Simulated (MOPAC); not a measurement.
# CH5ClN2W (SMILES [CH3][W](=[NH])(=[NH])[Cl]) at PM6-D3H4, part 2 of 2

MOPAC 23.2.5. The steps go on from the part before.

### 3 The doublet cation: a single-point energy at PM6-D3H4

File input.mop:

```
PM6-D3H4 DOUBLET CHARGE=1 1SCF DISP UHF AUX(PRECISION=6) THREADS=1
CH5ClN2W, PM6-D3H4

C     -1.480238 +1     0.133302 +1    -0.367210 +1
W      0.613499 +1     0.279730 +1     0.130451 +1
N      0.703157 +1    -0.326780 +1     1.829652 +1
N      1.453232 +1    -0.460651 +1    -1.287220 +1
Cl     1.158908 +1     2.577730 +1     0.162901 +1
H     -1.700604 +1    -0.966355 +1    -0.372694 +1
H     -2.111318 +1     0.635340 +1     0.399215 +1
H     -1.684256 +1     0.558590 +1    -1.374791 +1
H      0.860366 +1    -0.744593 +1     2.699439 +1
H      1.980136 +1    -0.944457 +1    -1.953642 +1
```

On the command line:

```sh
$ mopac input.mop
```

input.out:

```text
MOPAC v23.2.5
PM6-D3H4 CALCULATION RESULTS

 *  PM6-D3H4   - CORRECT DISPERSION AND HYDROGEN BOND TERMS USING THE D3H4 METHOD
 *  DOUBLET    - SPIN STATE DEFINED AS A DOUBLET
 *  UHF        - UNRESTRICTED HARTREE-FOCK CALCULATION
 *
 *
 *
 *                 CHARGE ON SYSTEM = +1
 *
 *
 *
 *  1SCF       - DO 1 SCF AND THEN STOP
 *  THREADS=1  - MULTI-THREADING NOT USED
 *  AUX        - OUTPUT AUXILIARY INFORMATION
 *  DISP       - PRINT DISPERSION AND HYDROGEN BOND ENERGIES
PM6-D3H4 DOUBLET CHARGE=1 1SCF DISP UHF AUX(PRECISION=6) THREADS=1
 CH5ClN2W, PM6-D3H4

   ATOM   CHEMICAL          X               Y               Z
  NUMBER   SYMBOL      (ANGSTROMS)     (ANGSTROMS)     (ANGSTROMS)

     1       C         -1.48023800  *   0.13330200  *  -0.36721000  *
     2       W          0.61349900  *   0.27973000  *   0.13045100  *
     3       N          0.70315700  *  -0.32678000  *   1.82965200  *
     4       N          1.45323200  *  -0.46065100  *  -1.28722000  *
     5      Cl          1.15890800  *   2.57773000  *   0.16290100  *
     6       H         -1.70060400  *  -0.96635500  *  -0.37269400  *
     7       H         -2.11131800  *   0.63534000  *   0.39921500  *
     8       H         -1.68425600  *   0.55859000  *  -1.37479100  *
     9       H          0.86036600  *  -0.74459300  *   2.69943900  *
    10       H          1.98013600  *  -0.94445700  *  -1.95364200  *

          CARTESIAN COORDINATES

    NO.       ATOM           X           Y           Z

     1         C         -1.4802      0.1333     -0.3672
     2         W          0.6135      0.2797      0.1305
     3         N          0.7032     -0.3268      1.8297
     4         N          1.4532     -0.4607     -1.2872
     5        Cl          1.1589      2.5777      0.1629
     6         H         -1.7006     -0.9664     -0.3727
     7         H         -2.1113      0.6353      0.3992
     8         H         -1.6843      0.5586     -1.3748
     9         H          0.8604     -0.7446      2.6994
    10         H          1.9801     -0.9445     -1.9536

           Empirical Formula: C H5 N2 W Cl  =    10 atoms

      MOLECULAR POINT GROUP   :   Cs

 DOUBLET STATE CALCULATION

          UHF CALCULATION, NO. OF ALPHA ELECTRONS =   16
                           NO. OF BETA  ELECTRONS =   15

 -------------------------------------------------------------------------------
 PM6-D3H4 DOUBLET CHARGE=1 1SCF DISP UHF AUX(PRECISION=6) THREADS=1
 CH5ClN2W, PM6-D3H4

     1SCF WAS SPECIFIED, SO BFGS WAS NOT USED
     SCF FIELD WAS ACHIEVED

                              PM6-D3H4 CALCULATION

          FINAL HEAT OF FORMATION =        172.03633 KCAL/MOL =     719.80002 KJ/MOL

          TOTAL ENERGY            =     -22300.13179 KCAL/MOL = ELECTRONIC ENERGY + CORE-CORE REPULSION
          ENERGY OF ATOMS         =      22468.61852 KCAL/MOL
                              SUM =        168.48673 KCAL/MOL
          DISPERSION ENERGY       =         -1.01127 KCAL/MOL
          H - H CORRECTION ENERGY =          4.56087 KCAL/MOL
                              SUM =        172.03633 KCAL/MOL = FINAL HEAT OF FORMATION

          TOTAL ENERGY            =       -967.02524 EV
          ELECTRONIC ENERGY       =      -3027.95940 EV
          CORE-CORE REPULSION     =       2060.93416 EV
          COSMO AREA              =        140.55 SQUARE ANGSTROMS
          COSMO VOLUME            =        132.70 CUBIC ANGSTROMS

          IONIZATION POTENTIAL    =         13.705128 EV
          ALPHA SOMO LUMO (EV)    =        -14.213 -3.908
          BETA  SOMO LUMO (EV)    =        -13.705 -7.540
          NO. OF ALPHA ELECTRONS  =         16
          NO. OF BETA  ELECTRONS  =         15
          MOLECULAR WEIGHT        =        264.3669         POINT GROUP:  Cs

          MOLECULAR DIMENSIONS (Angstroms)

            Atom       Atom       Distance
            H     9    H     8     4.97722
            H     7    H    10     4.94327
           Cl     5    H     6     4.39659

          SCF CALCULATIONS        =          1

          WALL-CLOCK TIME         =      0.078 SECONDS
          COMPUTATION TIME        =      0.080 SECONDS

   ATOM   CHEMICAL          X               Y               Z
  NUMBER   SYMBOL      (ANGSTROMS)     (ANGSTROMS)     (ANGSTROMS)

     1       C         -1.48023800  *   0.13330200  *  -0.36721000  *
     2       W          0.61349900  *   0.27973000  *   0.13045100  *
     3       N          0.70315700  *  -0.32678000  *   1.82965200  *
     4       N          1.45323200  *  -0.46065100  *  -1.28722000  *
     5      Cl          1.15890800  *   2.57773000  *   0.16290100  *
     6       H         -1.70060400  *  -0.96635500  *  -0.37269400  *
     7       H         -2.11131800  *   0.63534000  *   0.39921500  *
     8       H         -1.68425600  *   0.55859000  *  -1.37479100  *
     9       H          0.86036600  *  -0.74459300  *   2.69943900  *
    10       H          1.98013600  *  -0.94445700  *  -1.95364200  *

                             CARTESIAN COORDINATES

   1    C       -1.480238000     0.133302000    -0.367210000
   2    W        0.613499000     0.279730000     0.130451000
   3    N        0.703157000    -0.326780000     1.829652000
   4    N        1.453232000    -0.460651000    -1.287220000
   5   Cl        1.158908000     2.577730000     0.162901000
   6    H       -1.700604000    -0.966355000    -0.372694000
   7    H       -2.111318000     0.635340000     0.399215000
   8    H       -1.684256000     0.558590000    -1.374791000
   9    H        0.860366000    -0.744593000     2.699439000
  10    H        1.980136000    -0.944457000    -1.953642000

           Empirical Formula: C H5 N2 W Cl  =    10 atoms

      MOLECULAR POINT GROUP   :   Cs

          ALPHA EIGENVALUES
 -33.74611 -32.42153 -29.48891 -27.81343 -22.91777 -19.13963 -18.36558 -18.16778
 -17.51536 -17.24184 -16.46384 -16.03324 -15.50703 -15.00107 -14.99165 -14.21342
  -3.90799  -3.80883  -3.43648  -2.06050  -1.75660  -1.71646  -0.76777  -0.40816
   0.17809   2.18160   2.61651   2.63132   3.50632   3.94096  80.38775  80.41046
  80.54193  80.72879  80.79702

           BETA EIGENVALUES
 -32.12460 -30.69215 -28.39479 -27.71808 -22.57274 -18.60726 -17.97621 -17.95824
 -17.37105 -16.52878 -15.94256 -15.35603 -14.19086 -14.06506 -13.70513  -7.54005
  -4.41838  -3.82623  -3.05676  -2.42534  -1.34653  -1.31410  -0.22847  -0.06567
   0.06036   2.61563   2.62216   2.69472   3.52166   4.34834  80.66062  80.66201
  80.83717  80.83899  80.94174

              NET ATOMIC CHARGES AND DIPOLE CONTRIBUTIONS

  ATOM NO.   TYPE          CHARGE      No. of ELECS.   s-Pop       p-Pop       d-Pop
    1          C          -0.495088        4.4951     1.08309     3.41200
    2          W           0.209339        5.7907     0.97011     1.35357     3.46698
    3          N           0.097074        4.9029     1.47733     3.42559
    4          N           0.096924        4.9031     1.47751     3.42557
    5         Cl           0.160778        6.8392     1.99217     4.84476     0.00229
    6          H           0.193043        0.8070     0.80696
    7          H           0.167622        0.8324     0.83238
    8          H           0.167561        0.8324     0.83244
    9          H           0.201324        0.7987     0.79868
   10          H           0.201424        0.7986     0.79858
 DIPOLE           X         Y         Z       TOTAL
 POINT-CHG.     1.179    -2.377     0.386     2.681
 HYBRID        -0.863     1.600    -0.285     1.841
 SUM            0.315    -0.777     0.101     0.845

          ATOMIC ORBITAL ELECTRON POPULATIONS

     Atom    s        px        py        pz      x^2-y^2     xz        z^2       yz        xy
    1  C   1.08309   1.13504   1.13991   1.13706
    2  W   0.97011   0.51824   0.48033   0.35499   0.78201   0.74983   0.76774   0.66648   0.50092
    3  N   1.47733   1.24512   1.08067   1.09980
    4  N   1.47751   1.24506   1.08553   1.09498
    5 Cl   1.99217   1.77830   1.35645   1.71001   0.00103   0.00007   0.00048   0.00032   0.00038
    6  H   0.80696
    7  H   0.83238
    8  H   0.83244
    9  H   0.79868
   10  H   0.79858

                    (SZ)    =    0.500000
                    (S**2)  =    1.048824

          ATOMIC ORBITAL SPIN POPULATIONS

    Atom   Total    s     px     py     pz   x^2-y^2  xz     z^2    yz     xy
         Atomic
    1  C  0.0430  0.004  0.028  0.003  0.008
    2  W -1.0304 -0.040 -0.147 -0.164 -0.067 -0.136 -0.137 -0.169 -0.063 -0.108
    3  N  0.9077  0.065  0.297  0.416  0.130
    4  N  0.9113  0.066  0.194  0.388  0.264
    5 Cl  0.2494  0.000  0.019  0.050  0.180 -0.000 -0.000 -0.000  0.000 -0.000
    6  H -0.0043 -0.004
    7  H -0.0009 -0.001
    8  H -0.0009 -0.001
    9  H -0.0373 -0.037
   10  H -0.0375 -0.038

 *                    *
 * JOB ENDED NORMALLY *
 *                    *

 TOTAL JOB TIME:             0.09 SECONDS

 == MOPAC DONE ==
```

Run time: 0.1 s. Hardware: 1 thread of Arm Neoverse N1, shared host.

### 4 What came out

This closing draws on all 2 parts.

Level: PM6-D3H4.

| quantity | value |
| --- | --- |
| run 2, PM6-D3H4: heat of formation | -10.1 kcal/mol |
| run 2, PM6-D3H4: lowest harmonic wavenumber | 111 cm⁻¹ |
| run 2, PM6-D3H4: highest harmonic wavenumber | 2882 cm⁻¹ |
| run 2, PM6-D3H4: zero-point energy | 157.4 kJ/mol |
| doublet cation: total energy | -35.53752 Eh |
| doublet cation: HOMO energy (over α and β) | -13.71 eV |
| doublet cation: LUMO energy (over α and β) | -7.54 eV |
| doublet cation: dispersion energy | -4.23 kJ/mol |
| doublet cation: heat of formation | 172.0 kcal/mol |
| doublet cation: ⟨S²⟩ | 1.049 |
| vertical ionisation energy (to the doublet cation) | 7.897 eV |

In words: The vertical ionisation energy comes to 7.90 eV (182 kcal/mol). All 24 modes (run 2, PM6-D3H4) are real, so the shape is a minimum at this level. ⟨S²⟩ (doublet cation) is 1.05 where a pure doublet has 0.75: the reference is spin-contaminated.
